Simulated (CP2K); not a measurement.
# How the settings of CP2K move a run on ScCuSe2

Simulated with CP2K 2026.2. This is a test of settings. The cell was built from a prototype and was relaxed with r2SCAN in plane waves (unnamed code). It may be hypothetical. All runs are without spin polarisation.

It is trigonal, R-3m (No. 166); a = 3.851 Å, c = 18.282 Å in the conventional setting, 19.57 Å³ an atom. Around Cu lie 6 Se at 2.67 Å; around Sc lie 6 Se at 2.72 Å; around Se lie 3 Cu at 2.67 Å and 3 Sc at 2.72 Å.

The base run uses PBE in the DZVP-MOLOPT-SR basis.

```
&GLOBAL
 PROJECT run
 RUN_TYPE ENERGY_FORCE
 PRINT_LEVEL LOW
&END GLOBAL
&FORCE_EVAL
 METHOD QS
 STRESS_TENSOR ANALYTICAL
 &DFT
  BASIS_SET_FILE_NAME BASIS_MOLOPT
  POTENTIAL_FILE_NAME GTH_POTENTIALS
  &QS
   EXTRAPOLATION USE_GUESS
  &END QS
  &MGRID
   CUTOFF 500
   REL_CUTOFF 50
  &END MGRID
  &XC
   &XC_FUNCTIONAL PBE
   &END XC_FUNCTIONAL
  &END XC
  &KPOINTS
   SCHEME MONKHORST-PACK 5 5 5
   SYMMETRY F
   FULL_GRID F
  &END KPOINTS
  &SCF
   ADDED_MOS 10
   EPS_SCF 1e-6
   MAX_SCF 80
   &DIAGONALIZATION
   &END DIAGONALIZATION
   &MIXING
    METHOD BROYDEN_MIXING
    ALPHA 0.3
   &END MIXING
   &SMEAR
    METHOD FERMI_DIRAC
    ELECTRONIC_TEMPERATURE [K] 232
   &END SMEAR
   &PRINT
    &ITERATION_INFO
    &END ITERATION_INFO
   &END PRINT
  &END SCF
  &PRINT
   &BAND_STRUCTURE
    FILE_NAME bands.bs
    ADDED_MOS 6
    &KPOINT_SET
     UNITS B_VECTOR
     SPECIAL_POINT 0.00000000 0.00000000 0.00000000
     NPOINTS 0
    &END KPOINT_SET
    &KPOINT_SET
     UNITS B_VECTOR
     SPECIAL_POINT 0.50000000 0.50000000 0.50000000
     NPOINTS 0
    &END KPOINT_SET
    &KPOINT_SET
     UNITS B_VECTOR
     SPECIAL_POINT 0.81114844 0.18885156 0.50000000
     NPOINTS 0
    &END KPOINT_SET
    &KPOINT_SET
     UNITS B_VECTOR
     SPECIAL_POINT 0.50000000 -0.18885156 0.18885156
     NPOINTS 0
    &END KPOINT_SET
    &KPOINT_SET
     UNITS B_VECTOR
     SPECIAL_POINT 0.50000000 0.00000000 0.00000000
     NPOINTS 0
    &END KPOINT_SET
    &KPOINT_SET
     UNITS B_VECTOR
     SPECIAL_POINT 0.34442578 -0.34442578 0.00000000
     NPOINTS 0
    &END KPOINT_SET
    &KPOINT_SET
     UNITS B_VECTOR
     SPECIAL_POINT 0.65557422 0.00000000 0.34442578
     NPOINTS 0
    &END KPOINT_SET
    &KPOINT_SET
     UNITS B_VECTOR
     SPECIAL_POINT 0.50000000 0.00000000 0.50000000
     NPOINTS 0
    &END KPOINT_SET
    &KPOINT_SET
     UNITS B_VECTOR
     SPECIAL_POINT 0.00000000 0.50000000 0.50000000
     NPOINTS 0
    &END KPOINT_SET
   &END BAND_STRUCTURE
  &END PRINT
 &END DFT
 &SUBSYS
  &CELL
   A 6.48687959 0.00000000 0.00000000
   B 5.34383302 3.67737074 0.00000000
   C 5.34383302 1.66103732 3.28085516
  &END CELL
  &COORD
   SCALED
   Cu 1.00000000 0.00000000 0.00000000
   Sc 0.50000000 0.50000000 0.50000000
   Se 0.25214631 0.25214631 0.25214631
   Se 0.74785369 0.74785369 0.74785369
  &END COORD
  &KIND Cu
   BASIS_SET DZVP-MOLOPT-SR-GTH
   POTENTIAL GTH-PBE
  &END KIND
  &KIND Sc
   BASIS_SET DZVP-MOLOPT-SR-GTH
   POTENTIAL GTH-PBE
  &END KIND
  &KIND Se
   BASIS_SET DZVP-MOLOPT-SR-GTH
   POTENTIAL GTH-PBE
  &END KIND
 &END SUBSYS
 &PRINT
  &STRESS_TENSOR
  &END STRESS_TENSOR
  &FORCES
  &END FORCES
 &END PRINT
&END FORCE_EVAL
```

Command: `cp2k.psmp -i run.inp`. It took 55 s on 2 threads of Arm Neoverse V1, on a shared host, peak memory 0.64 GiB.

It converged with a gap of 0.47 eV and a pressure of 1.72 GPa (positive in compression). Pressures on CP2K's grid carry noise of some tenths of a GPa.

Each further run moved one setting: KPOINTS (Monkhorst-Pack mesh); CUTOFF (density grid cutoff in Ry); ELECTRONIC_TEMPERATURE (smearing temperature in K); XC_FUNCTIONAL (functional, with the PBE potentials kept); EPS_SCF (SCF threshold). Changes are from the base run, which isn't itself converged in every setting; energies of another Hamiltonian, functional, basis or charge aren't compared, and those at a high electronic temperature are mostly its entropy term. CP2K's gap is over the listed points.

| setting | how it ended | gap change (eV) | energy change (meV/atom) | pressure change (GPa) | time (s) |
| --- | --- | --- | --- | --- | --- |
| KPOINTS = 3x3x3 | converged | 0.01 | 28.4 | 0.26 | 45 |
| CUTOFF = 120 | converged | 0.31 | -458.5 | 3.10 | 44 |
| ELECTRONIC_TEMPERATURE = 3000 | converged | 0.11 | -17.6 | 0.09 | 55 |
| XC_FUNCTIONAL = PADE | converged | -0.11 | – | -4.98 | 53 |
| EPS_SCF = 1e-4 | converged | 0.00 | 0.0 | 0.00 | 42 |
| CUTOFF = 60 (poor on purpose) | converged | -0.14 | -1848.4 | 17.55 | 45 |

EPS_SCF = 1e-4 changes nothing that matters here.

The runs are scalar-relativistic, without spin-orbit coupling.
